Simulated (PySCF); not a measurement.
# C6H8F3+: runs on many settings, part 2 of 2

PySCF 2.14.0. Atoms count from 0. Earlier steps stand in the parts before.

## 6. J couplings: wB97X-D/6-31G*

Job settings and geometry (Å):

```
{"job": {"kind": "j", "xc": "wB97X-D", "basis": "6-31G*", "grid": 1}, "charge": 1, "multiplicity": 1}
C     -2.154106    -0.592789    -0.266338
C     -0.877098     0.060727    -0.046481
C     -0.503094     1.191579    -0.862757
C     -0.074599    -0.421176     1.044632
C      1.258753    -0.487931     1.167243
C      2.265648    -0.146447     0.089439
F      3.450134    -0.663901     0.348302
F      2.403341     1.183559    -0.027969
F      1.870303    -0.591300    -1.116932
H     -2.169194    -1.631475     0.064450
H     -2.903996    -0.071971     0.347054
H     -2.501160    -0.493143    -1.294961
H      0.084747     0.809387    -1.713784
H      0.148098     1.907761    -0.361107
H     -1.367259     1.679547    -1.314820
H     -0.650886    -0.842057     1.865150
H      1.713371    -0.878341     2.068968
```

Method: wB97X-D/6-31G* indirect spin-spin coupling, non-relativistic, gas phase.

What it wrote:

```text
final grid: 66760 points
cycle   1  E = -532.2825938663  dE =  1.934e+00  |g| = 1.034e+00  |ddm| = 3.735e+00
cycle   2  E = -532.2600218541  dE =  2.257e-02  |g| = 1.206e+00  |ddm| = 1.461e+00
cycle   3  E = -532.4921372615  dE = -2.321e-01  |g| = 5.695e-02  |ddm| = 6.993e-01
cycle   4  E = -532.4926218702  dE = -4.846e-04  |g| = 3.692e-02  |ddm| = 8.492e-02
cycle   5  E = -532.4929416724  dE = -3.198e-04  |g| = 9.211e-03  |ddm| = 4.037e-02
cycle   6  E = -532.4929630930  dE = -2.142e-05  |g| = 2.024e-03  |ddm| = 1.115e-02
cycle   7  E = -532.4929646326  dE = -1.540e-06  |g| = 7.955e-04  |ddm| = 2.923e-03
cycle   8  E = -532.4929648573  dE = -2.247e-07  |g| = 2.833e-04  |ddm| = 1.238e-03
cycle   9  E = -532.4929648883  dE = -3.101e-08  |g| = 1.088e-04  |ddm| = 4.246e-04
cycle  10  E = -532.4929648943  dE = -5.981e-09  |g| = 4.802e-05  |ddm| = 1.974e-04
cycle  11  E = -532.4929648955  dE = -1.172e-09  |g| = 1.723e-05  |ddm| = 8.468e-05
cycle  12  E = -532.4929648957  dE = -1.960e-10  |g| = 6.235e-06  |ddm| = 3.930e-05
converged SCF energy = -532.4929648957

Indirect spin-spin couplings (Hz)
  i      j    bonds     total        FC       PSO       DSO        SD
  0 C    7 F    5      0.894     1.104     0.013    -0.175    -0.047
  0 C    9 H    1    141.416   140.021     0.679     0.716         -
  0 C   10 H    1    127.177   125.394     1.041     0.742         -
  0 C   11 H    1    142.433   141.035     0.682     0.715         -
  0 C   12 H    3     -1.221    -1.121     0.050    -0.150         -
  0 C   13 H    3      5.292     5.496     0.200    -0.404         -
  0 C   14 H    3      3.688     3.785    -0.170     0.073         -
  0 C   15 H    3      2.301     2.328    -0.121     0.093         -
  1 C    6 F    4     -0.702    -0.306    -0.058    -0.236    -0.103
  1 C    7 F    4      0.846     1.188    -0.247     0.052    -0.148
  1 C    8 F    4      0.230    -0.276    -0.152     0.275     0.383
  1 C    9 H    2     -2.790    -1.744    -0.895    -0.151         -
  1 C   10 H    2      0.605     0.552     0.089    -0.036         -
  1 C   11 H    2     -0.984     0.042    -0.888    -0.138         -
  1 C   12 H    2      2.135     2.035     0.023     0.076         -
  1 C   13 H    2     -2.235    -1.253    -0.911    -0.072         -
  1 C   14 H    2     -1.546    -0.419    -1.003    -0.123         -
  1 C   15 H    2      2.761     3.711    -0.845    -0.104         -
  1 C   16 H    3      6.388     6.404     0.363    -0.380         -
  2 C    6 F    5      0.327     0.611     0.002    -0.260    -0.026
  2 C    7 F    5      7.249     7.040    -0.272     0.228     0.254
  2 C    8 F    5      8.830     9.753    -1.138     0.227    -0.011
  2 C    9 H    3      5.025     5.248     0.208    -0.431         -
  2 C   10 H    3     -0.728    -0.634     0.059    -0.154         -
  2 C   11 H    3      3.124     3.221    -0.175     0.078         -
  2 C   12 H    1    127.477   125.630     0.909     0.939         -
  2 C   13 H    1    145.445   144.026     0.529     0.889         -
  2 C   14 H    1    141.039   139.558     0.689     0.793         -
  2 C   15 H    3      2.677     2.895     0.177    -0.395         -
  2 C   16 H    4     -0.459    -0.335     0.196    -0.320         -
  3 C    6 F    3     11.179     7.798     2.730    -0.292     0.943
  3 C    7 F    3      2.424     4.028     0.007    -0.026    -1.584
  3 C    8 F    3     -0.408     1.010    -0.607     0.103    -0.914
  3 C    9 H    3      2.547     2.591    -0.240     0.196         -
  3 C   10 H    3     -4.234    -4.079    -0.082    -0.073         -
  3 C   11 H    3      6.868     7.067     0.176    -0.374         -
  3 C   12 H    3     -4.681    -4.493    -0.096    -0.092         -
  3 C   13 H    3      2.044     2.135    -0.259     0.167         -
  3 C   14 H    3      4.779     4.995     0.152    -0.368         -
  3 C   15 H    1    156.802   155.838    -0.060     1.023         -
  3 C   16 H    2     -2.657    -1.204    -1.157    -0.297         -
  4 C    6 F    2     45.200    41.862     1.630     0.100     1.608
  4 C    7 F    2     27.864    28.041    -1.528     0.148     1.202
  4 C    8 F    2     28.669    28.864    -1.832     0.128     1.509
  4 C    9 H    4      1.836     1.773     0.153    -0.090         -
  4 C   10 H    4      7.914     8.014     0.142    -0.243         -
  4 C   11 H    4      1.928     1.987     0.208    -0.266         -
  4 C   12 H    4      8.323     8.427    -0.091    -0.013         -
  4 C   13 H    4      1.935     1.919    -0.180     0.196         -
  4 C   14 H    4     -0.334    -0.230     0.206    -0.310         -
  4 C   15 H    2     -4.577    -2.982    -1.368    -0.227         -
  4 C   16 H    1    171.863   172.136    -1.291     1.018         -
  5 C    6 F    1   -243.202  -214.307   -34.443     1.537     4.011
  5 C    7 F    1   -247.939  -229.879   -26.024     1.578     6.386
  5 C    8 F    1   -244.740  -227.546   -25.260     1.598     6.468
  5 C    9 H    5     -0.446    -0.433     0.031    -0.045         -
  5 C   10 H    5     -1.862    -1.808     0.103    -0.157         -
  5 C   12 H    5     -2.020    -2.099    -0.182     0.262         -
  5 C   13 H    5     -0.330    -0.422    -0.210     0.303         -
  5 C   15 H    3      8.661     8.726     0.160    -0.225         -
  5 C   16 H    2      1.245     1.119    -0.150     0.276         -
  6 F    7 F    2    156.033   110.326    -2.769    -0.183    48.659
  6 F    8 F    2    131.161   106.075   -18.558    -0.125    43.770
  6 F    9 H    6     -0.269    -0.001     0.290    -0.592     0.033
  6 F   10 H    6     -0.561    -0.159     0.492    -0.895     0.002
  6 F   11 H    6     -0.303     0.118     0.406    -0.820    -0.007
  6 F   12 H    6     -1.007    -0.189     0.235    -1.003    -0.050
  6 F   13 H    6     -0.886    -0.094     0.186    -1.006     0.029
  6 F   14 H    6     -0.517     0.166     0.568    -1.237    -0.013
  6 F   15 H    4      2.216     2.271     1.079    -1.130    -0.004
  6 F   16 H    3      1.328     1.367    -0.259     0.692    -0.472
  7 F    8 F    2    166.869   108.946     6.326     0.074    51.523
  7 F    9 H    6      0.508     0.693     0.511    -0.772     0.076
  7 F   10 H    6      5.564     5.916     0.370    -0.650    -0.072
  7 F   11 H    6     -0.342     0.089     0.333    -0.617    -0.146
  7 F   12 H    6      7.261     6.941    -0.720     0.999     0.041
  7 F   13 H    6      1.634     1.048    -2.130     2.298     0.417
  7 F   14 H    6      5.423     5.622     0.306    -0.600     0.096
  7 F   15 H    4     -4.058    -4.378     0.751    -1.200     0.769
  7 F   16 H    3      5.880     5.817     0.872    -1.010     0.202
  8 F    9 H    6      0.200     0.297    -0.108     0.023    -0.012
  8 F   10 H    6      0.849     1.231     0.402    -0.741    -0.043
  8 F   12 H    6      1.943     1.142    -1.829     2.412     0.217
  8 F   13 H    6     -0.775    -0.676    -0.247     0.336    -0.188
  8 F   14 H    6      2.611     2.768     0.272    -0.641     0.212
  8 F   15 H    4      0.152    -0.022     0.654    -1.135     0.655
  8 F   16 H    3      8.341     9.534     0.700    -1.576    -0.318
  9 H   10 H    2    -25.292   -24.336     1.257    -2.212         -
  9 H   11 H    2     -7.118    -5.871     1.492    -2.739         -
  9 H   12 H    4      3.841     4.350     0.550    -1.059         -
  9 H   13 H    4     -2.774    -2.059     1.004    -1.719         -
  9 H   14 H    4      2.246     2.930     0.950    -1.634         -
  9 H   15 H    4      1.288     0.887    -0.904     1.305         -
  9 H   16 H    5     -1.182    -0.968     0.300    -0.515         -
 10 H   11 H    2    -24.401   -23.449     1.238    -2.190         -
 10 H   12 H    4     10.227    10.864     0.894    -1.530         -
 10 H   13 H    4      3.351     3.829     0.495    -0.973         -
 10 H   14 H    4      1.526     1.539    -0.298     0.285         -
 10 H   15 H    4      3.544     3.453    -0.384     0.475         -
 10 H   16 H    5     -4.746    -4.368     0.521    -0.898         -
 11 H   12 H    4      2.137     2.114    -0.356     0.380         -
 11 H   13 H    4      2.166     2.801     0.872    -1.508         -
 11 H   14 H    4      0.731     0.355    -0.970     1.346         -
 11 H   15 H    4      1.242     1.897     0.959    -1.614         -
 11 H   16 H    5     -0.195     0.297     0.728    -1.220         -
 12 H   13 H    2    -25.396   -24.749     0.706    -1.353         -
 12 H   14 H    2    -25.299   -24.526     0.934    -1.707         -
 12 H   15 H    4      0.621     1.349     0.973    -1.701         -
 12 H   16 H    5     -4.873    -4.276     0.794    -1.392         -
 13 H   14 H    2     -6.014    -4.909     1.277    -2.382         -
 13 H   15 H    4     -0.937    -0.424     0.602    -1.115         -
 13 H   16 H    5     -1.166    -0.767     0.467    -0.867         -
 14 H   15 H    4      4.793     5.423     0.845    -1.475         -
 14 H   16 H    5     -0.708    -0.114     0.874    -1.468         -
 15 H   16 H    3     11.498    11.821    -0.415     0.092         -
```

Run time: 67 s. Hardware: 1 thread of Arm Neoverse N1, shared host; peak memory 0.85 GiB.

The basis is not made for couplings: without tight functions at the nuclei these values are rough.


| pair | bonds | J (Hz) | Fermi contact (Hz) | dihedral (°) |
| --- | --- | --- | --- | --- |
| C5–F6 | 1 | -245.3 | -223.9 | – |
| C4–H16 | 1 | 171.9 | 172.1 | – |
| C3–H15 | 1 | 156.8 | 155.8 | – |
| C0–H9 | 1 | 137.5 | 135.9 | – |
| F6–F7 | 2 | 151.4 | 108.4 | – |
| C4–F6 | 2 | 33.9 | 32.9 | – |
| H9–H10 | 2 | -18.9 | -18.0 | – |
| C4–H15 | 2 | -4.6 | -3.0 | – |
| C1–H15 | 2 | 2.8 | 3.7 | – |
| C3–H16 | 2 | -2.7 | -1.2 | – |
| C5–H16 | 2 | 1.2 | 1.1 | – |
| H15–H16 | 3 | 11.5 | 11.8 | -4 |
| C5–H15 | 3 | 8.7 | 8.7 | 171 |
| C1–H16 | 3 | 6.4 | 6.4 | 180 |
| F6–H16 | 3 | 5.2 | 5.6 | – |
| C3–F6 | 3 | 4.4 | 4.3 | – |
| C0–H12 | 3 | 2.5 | 2.7 | – |
| C0–H15 | 3 | 2.5 | 2.6 | – |
| C3–H9 | 3 | 1.2 | 1.4 | – |
| C4–H9 | 4 | 3.6 | 3.6 | – |
| H9–H12 | 4 | 2.6 | 3.0 | – |
| H9–H15 | 4 | 1.8 | 2.1 | – |

The spin-dipole term was solved for some atoms only; pairs without it lack that part.

The response was solved for the nuclei of F, H alone, so couplings that need other nuclei can be missing.

Shifts (PBE0/pcSseg-1, unscaled) and these couplings together give the proton spectrum at 300 MHz below.

¹H NMR δ 7.98 (m, 1H), 7.92 (m, 1H), 4.32 (tq, J = 2.0, 1.2 Hz, 6H).

## 7. Comparing the runs: electronic excitations

Excitations and ground-state properties, with basis size and wall time:

```
                       run  lowest singlet (eV)  brightest (eV)      f  gap (eV)  α (Å³)  functions  time
            PBE0/def2-SVPD                 4.38            4.38  0.188      5.10   10.88        253  87 s
revPBE/pcSseg-0 in benzene                 3.83            4.07  0.153      3.15   10.51         97  24 s
   WP04/pcseg-1 in benzene                 4.22            4.22  0.248      4.12   10.76        166  51 s
```

## 8. Outcome

The summary covers parts 1 to 2.

```
                                                                 quantity                                 value
  ¹³C shifts against TMS (PBE0/pcSseg-1, means over atoms taken as alike)  304.2, 170.0, 148.5, 128.0, 49.6 ppm
   ¹H shifts against TMS (PBE0/pcSseg-1, means over atoms taken as alike)                  7.98, 7.92, 4.32 ppm
¹⁹F shifts against CFCl3 (PBE0/pcSseg-1, means over atoms taken as alike)                             -68.3 ppm
                                          lowest singlet (PBE0/def2-SVPD)           4.38 eV (283 nm), f = 0.188
                                                           lowest triplet                               2.65 eV
                           largest coupling of the table (wB97X-D/6-31G*)              ¹J(C,F) C5–F6, -245.3 Hz
                                              range of the lowest singlet                       3.83 to 4.38 eV
```

**Reading.** Single values in the summary come from the first run of each kind that ended normally (PBE0/pcSseg-1; PBE0/def2-SVPD; wB97X-D/6-31G*), which need not be the best level. C1 (carbocation centre) lies farthest downfield among carbon, at 304.2 ppm; the empty p orbital gives low-energy magnetic excitations and strong deshielding. At PBE0/pcSseg-1: Shielding is most anisotropic at C1 (span 442 ppm, paramagnetic term -381 ppm). The lowest singlet, at 4.38 eV, is HOMO→LUMO 0.93 and is bright. The lowest triplet lies 1.73 eV below the lowest singlet (triplets in Tamm-Dancoff, singlets in full TDDFT). In the run at wB97X-D/6-31G*, the largest coupling of the table is C5–F6 (mean over like pairs), -245.3 Hz, of which the Fermi-contact term gives -223.9 Hz. Couplings across rotatable bonds belong to this one conformer; where others are populated, the observed values are averages. Density functionals describe couplings to fluorine poorly, F–F couplings above all, so those rows are rough. The lowest singlet runs from 3.83 eV (revPBE/pcSseg-0 in benzene) to 4.38 eV (PBE0/def2-SVPD), while the orbital gap spans 3.15 to 5.10 eV. The lowest state need not be the same one in every run. The runs solved for a few states only, so the brightest column depends on that window. Couplings from bases without tight functions are rough.
